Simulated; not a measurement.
**KGe3: which structure is lowest**

2 trial structures of KGe3 are relaxed, then compared.

Method: DFT PBE, scalar-relativistic, plane waves, PAW.

### 1 The structure to begin with

The structure is tetragonal, space group I4/mmm (No. 139). The conventional cell has a = 4.323 Å, b = 4.323 Å, c = 9.657 Å, α = 90.00°, β = 90.00°, γ = 90.00°. Around K (site symmetry 4/mmm) lie 12 Ge at 3.06 to 3.24 Å. Around Ge (site symmetry 4/mmm) lie 4 K at 3.06 Å and 8 Ge at 3.24 Å. Ge (site symmetry -4m2) has 8 Ge at 3.06 to 3.24 Å and 4 K at 3.24 Å as nearest neighbours.

Structure file:

```cif
data_structure
_symmetry_space_group_name_H-M 'I4/mmm'
_symmetry_Int_Tables_number 139
_cell_length_a 4.3233
_cell_length_b 4.3233
_cell_length_c 9.6572
_cell_angle_alpha 90.000
_cell_angle_beta 90.000
_cell_angle_gamma 90.000
_cell_volume 180.50
loop_
_atom_site_label
_atom_site_type_symbol
_atom_site_symmetry_multiplicity
_atom_site_Wyckoff_symbol
_atom_site_fract_x
_atom_site_fract_y
_atom_site_fract_z
_atom_site_occupancy
K1 K 2 a 0.00000 0.00000 0.00000 1
Ge1 Ge 2 b 0.50000 0.50000 0.00000 1
Ge2 Ge 4 d 0.50000 0.00000 0.25000 1
```

This is candidate A: TiAl3 (D0_22) type (I4/mmm, No. 139).

### 2 Probe: one point at the start (candidate A)

input.yaml reads:

```yaml
crystal:
  lattice:
    - [-2.1616378491, 2.1616378491, 4.8285936369]
    - [2.1616378491, -2.1616378491, 4.8285936369]
    - [2.1616378491, 2.1616378491, -4.8285936369]
  atoms:
    - { symbol: K, position: [0.0, 0.0, 0.0] }
    - { symbol: Ge, position: [0.5, 0.5, 0.0] }
    - { symbol: Ge, position: [0.25, 0.75, 0.5] }
    - { symbol: Ge, position: [0.75, 0.25, 0.5] }
basis:
  ecutwfc: 420
kpoints:
  mp_grid: { grid: [6, 6, 6] }
hamiltonian:
  xc: pbe
scf:
  occupations: { method: gaussian, width: 0.1 }
  lower_state_search: "off"
output:
  forces: true
  stress: true
  eigenvalues: true
```

Launch:

```console
dft run input.yaml --threads 1 --pin off --max-ram 2560MiB --backend cpu --events-out ev --progress --plain --runs-dir out
```

The log of the run, shortened:

```text
[...]
SCF converged after 8 iterations
Free energy (F): -14421.252214 eV
[...]
E sigma→0 (E₀):  -14421.248348 eV
Entropy (-TS):   -0.007732 eV (-1.933 meV/atom)
Fermi energy:    8.553424 eV
[...]
--- Forces (eV/Å), atoms counted from 1 ---
  atom   1  K     -0.00000000     0.00000000    -0.00000000
  atom   2  Ge    -0.00000000     0.00000000     0.00000000
  atom   3  Ge     0.00000000     0.00000000     0.00000000
  atom   4  Ge     0.00000000     0.00000000     0.00000000
[...]
--- Stress (GPa, compression-positive) ---
        2.603840       0.000000       0.000000
        0.000000       2.603840       0.000000
        0.000000       0.000000      -1.968156
  P = ⅓ Tr σ = 1.0798 GPa (10.798 kbar)
--- Band table (eV; the first three rows and the last of 30) ---
[...]
```

It took 8.8 s on 1 thread of Intel Xeon Platinum 8259CL at 2.50GHz (Skylake/Cascade Lake), shared host; peak memory 0.45 GiB.

The probe gives pressure 1.1 GPa, largest force 0.00 eV/Å, gap on this mesh none (metal). By this gap the next run takes a mesh of 16×16×16.

### 3 The relaxation (candidate A)

Edit input.yaml of step 2 so:

```diff
@@ -13,3 +13,3 @@
 kpoints:
-  mp_grid: { grid: [6, 6, 6] }
+  mp_grid: { grid: [16, 16, 16] }
 hamiltonian:
@@ -18,3 +18,2 @@
   occupations: { method: gaussian, width: 0.1 }
-  lower_state_search: "off"
 output:
@@ -23 +22,6 @@
   eigenvalues: true
+relax:
+  adjacent_minimum: "off"
+  f_tol: 0.01
+  max_steps: 80
+  cell: { stress_tol: 0.05 }
```

Launch:

```console
dft run input.yaml --threads 1 --pin off --max-ram 2560MiB --backend cpu --events-out ev --progress --plain --runs-dir out
```

The log of the run:

```text
Warning: RAYON_NUM_THREADS=1 ignored (pool sized by the plan → 1); use --threads N
Engine: dft, x86_64-unknown-linux-gnu
Pseudopotentials: kind: paw
Pseudopotential: K, paw, valence charge 9, recommended cutoff 420 eV (normal), K.paw
Pseudopotential: Ge, paw, valence charge 14, recommended cutoff 420 eV (normal), Ge.paw
Functional definition: PBE
  parameter kappa = 0.804
  parameter beta = 0.06672455060314922
  exchange = pbe_x(kappa = kappa, mu = beta*pi^2/3)
  correlation = pbe_c(beta = beta)
Crystal: 4 atoms, lattice volume = 90.250 Å³
Basis set: ecut = 420 eV, 1753 PW (Γ), exchange–correlation on 80×80×80 points (8 copies of the dense FFT grid, shifted against one another)
Bands: 31, of which v1, the nominal top of the filled ones, is band 26 counted from 1 (25 counted from 0)
Symmetry: 16 space group operations
Space group: I4/mmm (ITA 139), of the structure as read, at distance tolerance 4.5e-5 Å
k-points: 349 of 4096
Non-local potential: K, projectors of the file, l = 0: 3, l = 1: 2, l = 2: 2
Non-local potential: Ge, projectors of the file, l = 0: 2, l = 1: 2, l = 2: 3, l = 3: 1
PAW form: soft (Blöchl's): semilocal exchange-correlation on the pseudo side does not see the compensation charge
PAW one-centre angular grid: K, 110 points (default); XC on 64 Gauss nodes
PAW one-centre angular grid: Ge, 590 points (default); XC on 64 Gauss nodes
Initial density: superposition of atomic densities (neutral atoms: chi_scale 0, normalization atom), corrected by the library's trained network
Initial wavefunctions: pseudopotential atomic-orbital guess
Functional: x = pbe(κ = 0.804, μ = 0.2195149727645171), c = pbe(β = 0.06672455060314922)
SCF iter   1: F=—  HF=-14421.261479 eV  |F-HF|=—  |Δ(HF+E_count)|=         —  Δρ=1.31e-3  dr2=3.14e-3  ethr=1.77e-3  ⟨swp⟩=5.9  Hψ=42791  notcnv=0
preconditioner: auto → Kerker (q_TF=auto, 2.481 Å⁻¹)  [metal: Δε(μ)=0.006 eV  Ē_g=20.564 eV  σ=0.100 eV  W_gap=0.03  n_scr=30 (ndim 8)  ℏωp=27.4 eV  f_vac=0.000  D(μ)=1.93/eV (n_scr^D=10)]
SCF iter   2: F=—  HF=-14421.259599 eV  |F-HF|=—  |Δ(HF+E_count)|=   1.88e-3  Δρ=8.64e-4  dr2=1.44e-3  ethr=6.17e-6  ⟨swp⟩=2.0  Hψ=20082  notcnv=0
SCF iter   3: F=—  HF=-14421.259643 eV  |F-HF|=—  |Δ(HF+E_count)|=   4.40e-5  Δρ=5.57e-4  dr2=2.47e-4  ethr=2.82e-6  ⟨swp⟩=2.0  Hψ=19034  notcnv=0
SCF iter   4: F=—  HF=-14421.259417 eV  |F-HF|=—  |Δ(HF+E_count)|=   2.25e-4  Δρ=2.55e-4  dr2=4.21e-5  ethr=4.85e-7  ⟨swp⟩=2.0  Hψ=18812  notcnv=0
SCF iter   5: F=—  HF=-14421.259385 eV  |F-HF|=—  |Δ(HF+E_count)|=   3.24e-5  Δρ=9.27e-5  dr2=7.36e-6  ethr=8.26e-8  ⟨swp⟩=2.0  Hψ=19033  notcnv=0
SCF iter   6: F=—  HF=-14421.259381 eV  |F-HF|=—  |Δ(HF+E_count)|=   3.54e-6  Δρ=4.43e-5  dr2=1.35e-6  ethr=1.44e-8  ⟨swp⟩=2.0  Hψ=18892  notcnv=0
SCF iter   7: F=—  HF=-14421.259381 eV  |F-HF|=—  |Δ(HF+E_count)|=   6.89e-7  Δρ=2.17e-5  dr2=2.72e-7  ethr=2.65e-9  ⟨swp⟩=2.0  Hψ=19012  notcnv=0
SCF iter   8: F=-14421.259380 eV  HF=-14421.259381 eV  |F-HF|=5.69e-8  |Δ(HF+E_count)|=   2.43e-7  Δρ=8.41e-6  dr2=4.16e-8  ethr=1.96e-10  ⟨swp⟩=6.8  Hψ=44716  notcnv=0
SCF 1 converged in 8 iterations: F = -14421.259380 eV  dr2 = 4.16e-8
relax step   1: F+E_penalty+E_count = -14421.25938044 eV  Δ(F+E_penalty+E_count) = +0.000e0 eV  max|allowed force component| = 8.674e-18 eV/Å  Δτ_max = 0.0000 Å  P = +0.904 GPa  Ω = 90.250 Å³  (8 SCF iters, dr2 threshold 1.00e-7 eV, accepted)
Crystal: 4 atoms, lattice volume = 91.995 Å³
Basis set: ecut = 420 eV, 1815 PW (Γ), exchange–correlation on 80×80×80 points (8 copies of the dense FFT grid, shifted against one another)
Initial density: handed on by an earlier stage of this run
Initial wavefunctions: those handed on with the density
iter 1 solved again at ethr=6.52e-6 eV; its pass at ethr=3.10e-3 eV (dr2=3.33e-3 eV) is discarded
SCF iter   1: F=—  HF=-14421.349065 eV  |F-HF|=—  |Δ(HF+E_count)|=         —  Δρ=1.57e-3  dr2=3.37e-3  ethr=6.52e-6  ⟨swp⟩=2.0  Hψ=63237  notcnv=0
preconditioner: auto → Kerker (q_TF=auto, 2.473 Å⁻¹)  [metal: Δε(μ)=0.003 eV  Ē_g=20.493 eV  σ=0.100 eV  W_gap=0.02  n_scr=30 (ndim 8)  ℏωp=27.1 eV  f_vac=0.000  D(μ)=1.74/eV (n_scr^D=10)]
SCF iter   2: F=—  HF=-14421.348615 eV  |F-HF|=—  |Δ(HF+E_count)|=   4.50e-4  Δρ=1.00e-3  dr2=1.45e-3  ethr=6.52e-6  ⟨swp⟩=1.0  Hψ=10820  notcnv=0
SCF iter   3: F=—  HF=-14421.348304 eV  |F-HF|=—  |Δ(HF+E_count)|=   3.11e-4  Δρ=2.73e-4  dr2=1.18e-4  ethr=2.85e-6  ⟨swp⟩=3.0  Hψ=19872  notcnv=0
SCF iter   4: F=—  HF=-14421.348254 eV  |F-HF|=—  |Δ(HF+E_count)|=   4.94e-5  Δρ=1.41e-4  dr2=3.63e-5  ethr=2.31e-7  ⟨swp⟩=2.0  Hψ=19343  notcnv=0
SCF iter   5: F=—  HF=-14421.348246 eV  |F-HF|=—  |Δ(HF+E_count)|=   8.63e-6  Δρ=4.12e-5  dr2=3.16e-6  ethr=7.11e-8  ⟨swp⟩=2.0  Hψ=13063  notcnv=0
SCF iter   6: F=-14421.348245 eV  HF=-14421.348245 eV  |F-HF|=1.64e-7  |Δ(HF+E_count)|=   3.26e-7  Δρ=1.33e-5  dr2=1.15e-7  ethr=7.84e-10  ⟨swp⟩=4.0  Hψ=53461  notcnv=0
SCF 2 converged in 6 iterations: F = -14421.348245 eV  dr2 = 1.15e-7
relax step   2: F+E_penalty+E_count = -14421.34824529 eV  Δ(F+E_penalty+E_count) = -8.886e-2 eV  max|allowed force component| = 4.337e-17 eV/Å  Δτ_max = 0.0000 Å  P = +0.062 GPa  Ω = 91.995 Å³  energy of the carried Pulay correction = -2.080e-4 eV  (6 SCF iters, dr2 threshold 4.00e-7 eV, accepted)
Crystal: 4 atoms, lattice volume = 91.392 Å³
Basis set: ecut = 420 eV, 1791 PW (Γ), exchange–correlation on 80×80×80 points (8 copies of the dense FFT grid, shifted against one another)
iter 1 solved again at ethr=1.50e-6 eV; its pass at ethr=3.10e-3 eV (dr2=7.66e-4 eV) is discarded
SCF iter   1: F=—  HF=-14421.364564 eV  |F-HF|=—  |Δ(HF+E_count)|=         —  Δρ=9.39e-4  dr2=7.02e-4  ethr=1.50e-6  ⟨swp⟩=2.6  Hψ=63870  notcnv=0
preconditioner: auto → Kerker (q_TF=auto, 2.476 Å⁻¹)  [metal: Δε(μ)=0.006 eV  Ē_g=20.472 eV  σ=0.100 eV  W_gap=0.04  n_scr=22 (ndim 8)  ℏωp=27.2 eV  f_vac=0.000  D(μ)=1.65/eV (n_scr^D=10)]
SCF iter   2: F=—  HF=-14421.364516 eV  |F-HF|=—  |Δ(HF+E_count)|=   4.80e-5  Δρ=5.95e-4  dr2=3.16e-4  ethr=1.38e-6  ⟨swp⟩=1.0  Hψ=10819  notcnv=0
SCF iter   3: F=—  HF=-14421.364485 eV  |F-HF|=—  |Δ(HF+E_count)|=   3.08e-5  Δρ=1.06e-4  dr2=1.35e-5  ethr=6.20e-7  ⟨swp⟩=2.0  Hψ=19721  notcnv=0
SCF iter   4: F=—  HF=-14421.364482 eV  |F-HF|=—  |Δ(HF+E_count)|=   2.86e-6  Δρ=5.16e-5  dr2=4.91e-6  ethr=2.65e-8  ⟨swp⟩=2.0  Hψ=18642  notcnv=0
SCF iter   5: F=—  HF=-14421.364480 eV  |F-HF|=—  |Δ(HF+E_count)|=   1.80e-6  Δρ=1.92e-5  dr2=6.83e-7  ethr=9.62e-9  ⟨swp⟩=2.0  Hψ=19377  notcnv=0
SCF iter   6: F=-14421.364480 eV  HF=-14421.364480 eV  |F-HF|=4.62e-9  |Δ(HF+E_count)|=   1.47e-7  Δρ=6.47e-6  dr2=3.37e-8  ethr=7.84e-10  ⟨swp⟩=5.0  Hψ=41628  notcnv=0
the search or the solves at the SCF's close seem to have found levels that the self-consistency loop had missed (the run counts 1). By its estimate they hold under 1e-12 electrons; where the run keeps them, the occupations were computed again with them
SCF 3 converged in 6 iterations: F = -14421.364480 eV  dr2 = 3.37e-8
relax step   3: F+E_penalty+E_count = -14421.36448007 eV  Δ(F+E_penalty+E_count) = -1.623e-2 eV  max|allowed force component| = 1.908e-17 eV/Å  Δτ_max = 0.0000 Å  P = +0.330 GPa  Ω = 91.392 Å³  energy of the carried Pulay correction = -1.324e-4 eV  (6 SCF iters, dr2 threshold 4.00e-7 eV, accepted)
Crystal: 4 atoms, lattice volume = 92.183 Å³
iter 1 solved again at ethr=4.53e-7 eV; its pass at ethr=3.10e-3 eV (dr2=2.31e-4 eV) is discarded
SCF iter   1: F=—  HF=-14421.365173 eV  |F-HF|=—  |Δ(HF+E_count)|=         —  Δρ=1.83e-4  dr2=4.91e-5  ethr=4.53e-7  ⟨swp⟩=2.0  Hψ=51971  notcnv=0
preconditioner: auto → Kerker (q_TF=auto, 2.472 Å⁻¹)  [metal: Δε(μ)=0.017 eV  Ē_g=20.455 eV  σ=0.100 eV  W_gap=0.09  n_scr=22 (ndim 8)  ℏωp=27.1 eV  f_vac=0.000  D(μ)=1.67/eV (n_scr^D=10)]
SCF iter   2: F=—  HF=-14421.365167 eV  |F-HF|=—  |Δ(HF+E_count)|=   5.84e-6  Δρ=1.21e-4  dr2=2.38e-5  ethr=9.63e-8  ⟨swp⟩=1.0  Hψ=10825  notcnv=0
SCF iter   3: F=—  HF=-14421.365162 eV  |F-HF|=—  |Δ(HF+E_count)|=   5.56e-6  Δρ=3.58e-5  dr2=1.66e-6  ethr=4.66e-8  ⟨swp⟩=2.2  Hψ=15536  notcnv=0
SCF iter   4: F=—  HF=-14421.365161 eV  |F-HF|=—  |Δ(HF+E_count)|=   6.77e-7  Δρ=1.85e-5  dr2=3.86e-7  ethr=3.26e-9  ⟨swp⟩=2.0  Hψ=19394  notcnv=0
SCF iter   5: F=-14421.365161 eV  HF=-14421.365161 eV  |F-HF|=2.01e-8  |Δ(HF+E_count)|=   5.40e-9  Δρ=4.62e-6  dr2=4.71e-8  ethr=5.38e-10  ⟨swp⟩=4.1  Hψ=33847  notcnv=0
SCF 4 converged in 5 iterations: F = -14421.365161 eV  dr2 = 4.71e-8
relax step   4: F+E_penalty+E_count = -14421.36516089 eV  Δ(F+E_penalty+E_count) = -6.808e-4 eV  max|allowed force component| = 5.204e-17 eV/Å  Δτ_max = 0.0000 Å  P = -0.013 GPa  Ω = 92.183 Å³  energy of the carried Pulay correction = -2.278e-4 eV  (5 SCF iters, dr2 threshold 2.75e-7 eV, accepted)
Initial wavefunctions: pseudopotential atomic-orbital guess (no wavefunctions were taken with the density)
iter 1 solved again at ethr=2.82e-7 eV; its pass at ethr=3.10e-3 eV (dr2=1.44e-4 eV) is discarded
SCF iter   1: F=—  HF=-14421.341250 eV  |F-HF|=—  |Δ(HF+E_count)|=         —  Δρ=1.85e-3  dr2=7.43e-5  ethr=2.82e-7  ⟨swp⟩=2.6  Hψ=66249  notcnv=0
preconditioner: auto → Kerker (q_TF=auto, 2.472 Å⁻¹)  [metal: Δε(μ)=0.015 eV  Ē_g=20.453 eV  σ=0.100 eV  W_gap=0.08  n_scr=22 (ndim 8)  ℏωp=27.1 eV  f_vac=0.000  D(μ)=1.67/eV (n_scr^D=10)]
SCF iter   2: F=—  HF=-14421.359627 eV  |F-HF|=—  |Δ(HF+E_count)|=   1.84e-2  Δρ=9.36e-4  dr2=1.76e-5  ethr=1.46e-7  ⟨swp⟩=2.0  Hψ=14176  notcnv=0
SCF iter   3: F=—  HF=-14421.365671 eV  |F-HF|=—  |Δ(HF+E_count)|=   6.04e-3  Δρ=7.17e-5  dr2=2.83e-7  ethr=3.44e-8  ⟨swp⟩=2.0  Hψ=14152  notcnv=0
SCF iter   4: F=—  HF=-14421.365703 eV  |F-HF|=—  |Δ(HF+E_count)|=   3.24e-5  Δρ=1.16e-5  dr2=1.07e-7  ethr=5.54e-10  ⟨swp⟩=2.0  Hψ=19374  notcnv=0
SCF iter   5: F=—  HF=-14421.365704 eV  |F-HF|=—  |Δ(HF+E_count)|=   2.91e-7  Δρ=5.85e-6  dr2=4.52e-8  ethr=2.10e-10  ⟨swp⟩=3.0  Hψ=19913  notcnv=0
SCF iter   6: F=—  HF=-14421.365704 eV  |F-HF|=—  |Δ(HF+E_count)|=   4.12e-8  Δρ=2.24e-6  dr2=8.66e-9  ethr=8.86e-11  ⟨swp⟩=2.8  Hψ=19396  notcnv=0
SCF iter   7: F=—  HF=-14421.365704 eV  |F-HF|=—  |Δ(HF+E_count)|=   1.34e-9  Δρ=5.54e-7  dr2=5.52e-10  ethr=1.70e-11  ⟨swp⟩=2.1  Hψ=13544  notcnv=0
SCF iter   8: F=—  HF=-14421.365704 eV  |F-HF|=—  |Δ(HF+E_count)|=  1.09e-11  Δρ=1.81e-7  dr2=5.08e-11  ethr=1.08e-12  ⟨swp⟩=2.0  Hψ=19380  notcnv=0
SCF iter   9: F=-14421.365704 eV  HF=-14421.365704 eV  |F-HF|=9.09e-12  |Δ(HF+E_count)|=  2.55e-11  Δρ=6.82e-8  dr2=9.49e-12  ethr=1.00e-12  ⟨swp⟩=4.0  Hψ=33135  notcnv=0
SCF 5 converged in 9 iterations: F = -14421.365704 eV  dr2 = 9.49e-12
relax step   5: F+E_penalty+E_count = -14421.36570373 eV  Δ(F+E_penalty+E_count) = -5.428e-4 eV  max|allowed force component| = 5.898e-17 eV/Å  Δτ_max = 0.0000 Å  P = +0.005 GPa  Ω = 92.183 Å³  stress off target by 9.09e-3 GPa  SCF on the basis re-selected at this cell (its energy is not comparable with the rows above)  (9 SCF iters)
basis re-selected at this cell: Δ(F+E_penalty+E_count) = -5.428e-4 eV, ΔP = +0.018 GPa vs the last step (what re-selecting the basis moved, of the pressure what is left beyond the Pulay correction that the steps carried, after the strain that the cell walked since its last selection, with what the two solves' SCF thresholds leave and, on support functions, any second-order correction that the steps lacked; it is no measure of the basis error at this ecutwfc). This SCF's stress stands 9.09e-3 GPa from its target on what of the cell is left free (relax.cell.stress_tol is 5.00e-2 GPa) and its largest allowed force component is 5.90e-17 eV/Å (relax.f_tol is 1.00e-2 eV/Å): within both
SCF converged after 9 iterations
Free energy (F): -14421.365704 eV
Harris-Foulkes:  -14421.365704 eV  (|F-HF|=9.09e-12)
Internal energy: -14421.357373 eV  (E = F + TS)
E sigma→0 (E₀):  -14421.361539 eV
Entropy (-TS):   -0.008330 eV (-2.083 meV/atom)
Fermi energy:    8.265509 eV
--- Per-component energies (eV) ---
  E_band       = -514.607942
  E_kinetic    = 583.587214
  E_local      = -7450.236631  (includes V_loc(G=0)·N_el)
  E_nonlocal   = 1256.817138
  E_hartree    = 3198.950299
  E_xc         = -360.361855
  E_vxc        = -356.273347  (∫ρ·V_xc dr)
  E_paw        = -6829.852031  (= ΣΔE_a)
  E_vpaw       = -946.403668  (= ΣTr[D̂ρ^β])
  E_aug_tail   = 0.000724  (compensation charges beyond the density's cutoff)
  E_ewald      = -4820.262230
  E_smearing   = -0.008330  (= −TS)
  E_closure    = -0.000000  (closes the sum)
  Σ components = -14421.365704   (vs F -14421.365704, Δ=0.00e0)
--- Forces (eV/Å), atoms counted from 1 ---
  atom   1  K      0.00000000     0.00000000     0.00000000
  atom   2  Ge     0.00000000     0.00000000    -0.00000000
  atom   3  Ge     0.00000000     0.00000000    -0.00000000
  atom   4  Ge     0.00000000     0.00000000     0.00000000
  max |Σ_I F_I| component: 9.71e-17 eV/Å
--- Stress (GPa, compression-positive) ---
        0.009085      -0.000000       0.000000
       -0.000000       0.009085      -0.000000
       -0.000000      -0.000000      -0.001891
  P = ⅓ Tr σ = 0.0054 GPa (0.054 kbar)
--- Band table (eV; the first three rows and the last of 349) ---
  k-point 0: bands = ["-21.6978", "-16.3208", "-16.3032", "-16.3016", "-16.3013", "-16.3013", "-16.2826", "-16.2826", "-16.2791", "-16.2748", "-16.2745", "-16.2618", "-16.2543", "-16.2543", "-16.2541", "-16.2460", "-5.3791", "-5.3024", "-5.3024", "-2.3863", "2.5572", "2.7450", "5.9209", "6.5847", "6.5847", "7.9662", "8.5510", "8.5510", "11.1832", "12.5275", "12.7949"]
  k-point 1: bands = ["-21.6975", "-16.3195", "-16.3039", "-16.3030", "-16.3010", "-16.2981", "-16.2836", "-16.2831", "-16.2778", "-16.2745", "-16.2742", "-16.2620", "-16.2556", "-16.2551", "-16.2538", "-16.2471", "-5.3787", "-5.3155", "-5.3065", "-2.3195", "2.5443", "2.5948", "5.7775", "6.7232", "6.8446", "7.5935", "8.3637", "9.0115", "11.2636", "12.1158", "12.8039"]
  k-point 2: bands = ["-21.6965", "-16.3159", "-16.3055", "-16.3024", "-16.3003", "-16.2942", "-16.2850", "-16.2841", "-16.2760", "-16.2736", "-16.2732", "-16.2620", "-16.2578", "-16.2573", "-16.2560", "-16.2487", "-5.3776", "-5.3490", "-5.3183", "-2.1270", "2.2390", "2.4904", "5.5118", "6.9798", "7.1145", "7.5278", "7.9631", "9.7470", "11.1769", "11.4758", "12.9070"]
  k-point 348: bands = ["-21.6963", "-16.3182", "-16.3163", "-16.3163", "-16.3155", "-16.2831", "-16.2813", "-16.2801", "-16.2773", "-16.2700", "-16.2678", "-16.2678", "-16.2534", "-16.2534", "-16.2460", "-16.2433", "-5.5628", "-5.3195", "-5.3195", "-0.9024", "-0.1534", "2.3850", "6.0879", "6.0879", "8.5631", "10.5355", "10.8589", "11.1239", "11.1239", "11.9909", "11.9909"]
--- Relaxed structure (4 steps of the walk, 4 accepted, 1 SCFs on fresh bases) ---
  F+E_penalty+E_count = -14421.36570373 eV   max|allowed force component| = 5.898e-17 eV/Å   (the final SCF, on the basis selected at the relaxed cell)
  cell:  # Å, volume = 92.1832 Å³
    - [-2.263129102768888, 2.2631291027688873, 4.499592096961332]
    - [2.263129102768888, -2.2631291027688873, 4.499592096961332]
    - [2.263129102768888, 2.2631291027688873, -4.499592096961332]
  atoms:
    - { symbol: K, position: [-8.352737363544871e-36, -1.5452564122558007e-34, -1.6287837858912494e-34] }
    - { symbol: Ge, position: [0.5000000000000001, 0.5000000000000001, -4.0214517198790355e-35] }
    - { symbol: Ge, position: [0.25000000000000006, 0.75, 0.49999999999999994] }
    - { symbol: Ge, position: [0.7500000000000002, 0.25000000000000006, 0.5000000000000001] }
```

It took 8.2 min on 1 thread of Intel Xeon Platinum 8259CL at 2.50GHz (Skylake/Cascade Lake), shared host; peak memory 1 GiB.

The steps of the relaxation:

| step | E - E(step 1) (eV/cell) | largest force component (eV/Å) | pressure (GPa) | volume (Å³) |
| --- | --- | --- | --- | --- |
| 1 | 0.0000 | 0.0000 | 0.90 | 90.25 |
| 2 | -0.0889 | 0.0000 | 0.06 | 91.99 |
| 3 | -0.1051 | 0.0000 | 0.33 | 91.39 |
| 4 | -0.1058 | 0.0000 | -0.01 | 92.18 |
| 5 | -0.1063 | 0.0000 | 0.01 | 92.18 |

Step 1 is the start. Step 5 repeats the geometry before it on a plane-wave basis chosen anew for that cell, so its energy need not be comparable with the rows above.

Lengths and angles in the start's conventional setting:

|  | before | after | change |
| --- | --- | --- | --- |
| a (Å) | 4.323 | 4.526 | +4.7 % |
| b (Å) | 4.323 | 4.526 | +4.7 % |
| c (Å) | 9.657 | 8.999 | -6.8 % |
| volume (Å³/atom) | 22.56 | 23.05 | +2.1 % |
| shortest distance (Å) | 3.057 | 3.191 | +4.4 % |
| space group (0.01 Å) | I4/mmm | I4/mmm | same |

Forces and stress were held to the start's 16 operations: a distortion of lower symmetry was not tested.

### 4 Candidate B: BiF3 (D0_3) type (Fm-3m, No. 225)

It takes space group Fm-3m (No. 225, cubic). The conventional cell has a = 7.433 Å, b = 7.433 Å, c = 7.433 Å, α = 90.00°, β = 90.00°, γ = 90.00°. Around K (site symmetry m-3m) lie 8 Ge at 3.22 Å. Ge (site symmetry m-3m) has 8 Ge at 3.22 Å as nearest neighbours. Around Ge (site symmetry -43m) lie 4 K at 3.22 Å and 4 Ge at 3.22 Å.

```
CELL_PARAMETERS angstrom
0.00000 3.71652 3.71652
3.71652 0.00000 3.71652
3.71652 3.71652 0.00000
ATOMIC_POSITIONS crystal
K 0.00000 0.00000 0.00000
Ge 0.50000 0.50000 0.50000
Ge 0.25000 0.25000 0.25000
Ge 0.75000 0.75000 0.75000
```

### 5 A first look at the start (candidate B)

input.yaml reads:

```yaml
crystal:
  lattice:
    - [0.0, 3.7165153433, 3.7165153433]
    - [3.7165153433, 0.0, 3.7165153433]
    - [3.7165153433, 3.7165153433, 0.0]
  atoms:
    - { symbol: K, position: [0.0, 0.0, 0.0] }
    - { symbol: Ge, position: [0.5, 0.5, 0.5] }
    - { symbol: Ge, position: [0.25, 0.25, 0.25] }
    - { symbol: Ge, position: [0.75, 0.75, 0.75] }
basis:
  ecutwfc: 420
kpoints:
  mp_grid: { grid: [4, 4, 4] }
hamiltonian:
  xc: pbe
scf:
  occupations: { method: gaussian, width: 0.1 }
  lower_state_search: "off"
output:
  forces: true
  stress: true
  eigenvalues: true
```

Launch:

```console
dft run input.yaml --threads 1 --pin off --max-ram 2560MiB --backend cpu --events-out ev --progress --plain --runs-dir out
```

The log of the run, shortened:

```text
Warning: RAYON_NUM_THREADS=1 ignored (pool sized by the plan → 1); use --threads N
[...]
[... 4 set-up lines as earlier in the session ...]
[...]
Crystal: 4 atoms, lattice volume = 102.669 Å³
[...]
--- Forces (eV/Å), atoms counted from 1 ---
  atom   1  K     -0.00000000     0.00000000    -0.00000000
  atom   2  Ge     0.00000000     0.00000000     0.00000000
  atom   3  Ge    -0.00000000     0.00000000    -0.00000000
  atom   4  Ge     0.00000000    -0.00000000     0.00000000
[...]
--- Stress (GPa, compression-positive) ---
       -3.441215       0.000000       0.000000
        0.000000      -3.441215       0.000000
        0.000000       0.000000      -3.441215
  P = ⅓ Tr σ = -3.4412 GPa (-34.412 kbar)
--- Band table (eV; the first three rows and the last of 8) ---
[...]
```

Run time: 3 s. Hardware: 1 thread of Intel Xeon Platinum 8259CL at 2.50GHz (Skylake/Cascade Lake), shared host; peak memory 0.39 GiB.

From the probe: pressure -3.4 GPa, largest force 0.00 eV/Å, gap on this mesh none (metal). The gap decides the next run's mesh: 12×12×12 points.

(Continued in part 2 of 3.)
